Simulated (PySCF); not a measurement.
**CAM-B3LYP/pc-1 run of SiH4SO3 (SMILES O[Si](O)(O)S)**

What is the vertical singlet–triplet gap of SiH4SO3 at CAM-B3LYP/pc-1? Input form: a Python script.

The results are computed with PySCF 2.14.0.

### Step 1. The structure to begin with

The species is SiH4SO3 (9 atoms), meant as a singlet with charge 0. SMILES: `O[Si](O)(O)S`. The shape is that of a PBE0-D4/def2-TZVP optimisation. This is one conformer, not always the lowest.

Bond lengths: O1–Si2 1.629 Å, Si2–O3 1.630 Å, Si2–O4 1.634 Å, Si2–S5 2.124 Å, O1–H6 0.960 Å, O3–H7 0.958 Å, O4–H8 0.959 Å, S5–H9 1.343 Å. Angles: O1–Si2–O3 106.0°, O1–Si2–O4 115.7°, O1–Si2–S5 107.1°, O3–Si2–O4 106.4°, O3–Si2–S5 115.9°, O4–Si2–S5 106.1°, Si2–O1–H6 116.0°, Si2–O3–H7 117.4°, Si2–O4–H8 117.3°, Si2–S5–H9 93.7°.

### Step 2. A single-point energy at CAM-B3LYP/pc-1

Input file job.py:

```python
# O[Si](O)(O)S
from pyscf import gto, dft

mol = gto.Mole()
mol.atom = '''
O     -2.144650     1.892183    -0.944863
Si    -0.051778    -0.180469    -0.049511
O      1.749508    -0.681057    -2.498596
O     -1.170496    -2.933800     0.788772
S      1.774453     1.315627     3.195716
H     -2.599129     1.854955    -2.700230
H      2.947028    -2.035424    -2.390315
H     -2.175642    -2.998617     2.294505
H      1.837948     3.678919     2.272207
'''
mol.verbose = 3
mol.max_memory = 1860
mol.unit = 'bohr'
mol.basis = 'pc-1'
mol.build()

calc0 = dft.RKS(mol, xc='cam-b3lyp')
calc0.grids.level = 4
calc0.conv_tol = 1e-10
calc0.kernel()
if not calc0.converged:
    calc0 = calc0.newton().run(calc0.mo_coeff, calc0.mo_occ)

etot = calc0.e_tot
print('E(%s) = %.9f' % ('CAM-B3LYP', etot))
```

On the command line:

```
$ OMP_NUM_THREADS=1 python job.py
```

What it wrote:

```text
converged SCF energy = -915.853136802237
E(CAM-B3LYP) = -915.853136802
```

Run time: 36 s. Hardware: 1 thread of Arm Neoverse V1, shared host; peak memory 0.51 GiB.

### Step 3. The triplet

Input file run.py:

```python
from pyscf import gto, dft

molecule = gto.Mole()
molecule.atom = '''
O     -2.144650     1.892183    -0.944863
Si    -0.051778    -0.180469    -0.049511
O      1.749508    -0.681057    -2.498596
O     -1.170496    -2.933800     0.788772
S      1.774453     1.315627     3.195716
H     -2.599129     1.854955    -2.700230
H      2.947028    -2.035424    -2.390315
H     -2.175642    -2.998617     2.294505
H      1.837948     3.678919     2.272207
'''
molecule.unit = 'bohr'
molecule.basis = 'pc-1'
molecule.spin = 2
molecule.verbose = 3
molecule.max_memory = 1860
molecule.build()

myscf = dft.UKS(molecule, xc='cam-b3lyp')
myscf.conv_tol = 1e-10
myscf.grids.level = 4
myscf.kernel()
if not myscf.converged:
    myscf = myscf.newton().run(myscf.mo_coeff, myscf.mo_occ)

etot = myscf.e_tot
print('Final energy', etot)
```

On the command line:

```
$ OMP_NUM_THREADS=1 python run.py
```

What it wrote:

```text
WARN: HOMO -0.0208920839352693 >= LUMO -0.330619193630494

WARN: HOMO -0.0859379850722086 >= LUMO -0.205277725994911

WARN: HOMO -0.0621149385225448 >= LUMO -0.217952399784555

WARN: HOMO -0.0843300656656867 >= LUMO -0.244347353352861

WARN: HOMO -0.0959495676499942 >= LUMO -0.206458517383243

WARN: HOMO -0.0972520248033741 >= LUMO -0.193159084046409

WARN: HOMO -0.101410445818233 >= LUMO -0.183049961743171

WARN: HOMO -0.104998334263492 >= LUMO -0.175363523627937

WARN: HOMO -0.103627862411536 >= LUMO -0.173558720945392

WARN: HOMO -0.104833851055051 >= LUMO -0.170144030512295

WARN: HOMO -0.103493427476117 >= LUMO -0.169001420240181

WARN: HOMO -0.103398231864736 >= LUMO -0.168291905403017

WARN: HOMO -0.103089921309201 >= LUMO -0.168587853842406

WARN: HOMO -0.103189632050142 >= LUMO -0.168473713738168

WARN: HOMO -0.103219954378088 >= LUMO -0.16844728847581

WARN: HOMO -0.103173119040467 >= LUMO -0.168455056048664

WARN: HOMO -0.103180672112289 >= LUMO -0.16845560420637

WARN: HOMO -0.103181934766479 >= LUMO -0.168452280818863

WARN: HOMO -0.103182548666108 >= LUMO -0.168450675466048

WARN: HOMO -0.103182660959745 >= LUMO -0.168450037113483

WARN: HOMO -0.103182501818846 >= LUMO -0.168449519419918

WARN: HOMO -0.103182523432582 >= LUMO -0.168449488474071

converged SCF energy = -915.624341957101  <S^2> = 2.0044212  2S+1 = 3.002946
Final energy -915.6243419571013
```

It took 92 s on 1 thread of Arm Neoverse V1, shared host; peak memory 0.53 GiB.

### Step 4. Outcome

At CAM-B3LYP/pc-1:

```
                                        quantity          value
                           singlet: total energy  -915.85314 Eh
                          singlet: dipole moment         0.96 D
                            singlet: HOMO energy       -8.89 eV
                            singlet: LUMO energy        1.37 eV
                          singlet: HOMO–LUMO gap       10.27 eV
                           triplet: total energy  -915.62434 Eh
                          triplet: dipole moment         2.82 D
     triplet: HOMO energy (highest over α and β)       -2.81 eV
                                   triplet: ⟨S²⟩          2.004
vertical energy of the triplet above the singlet       6.226 eV
```

In words: At this shape the triplet lies 6.23 eV (601 kJ/mol) above the singlet.
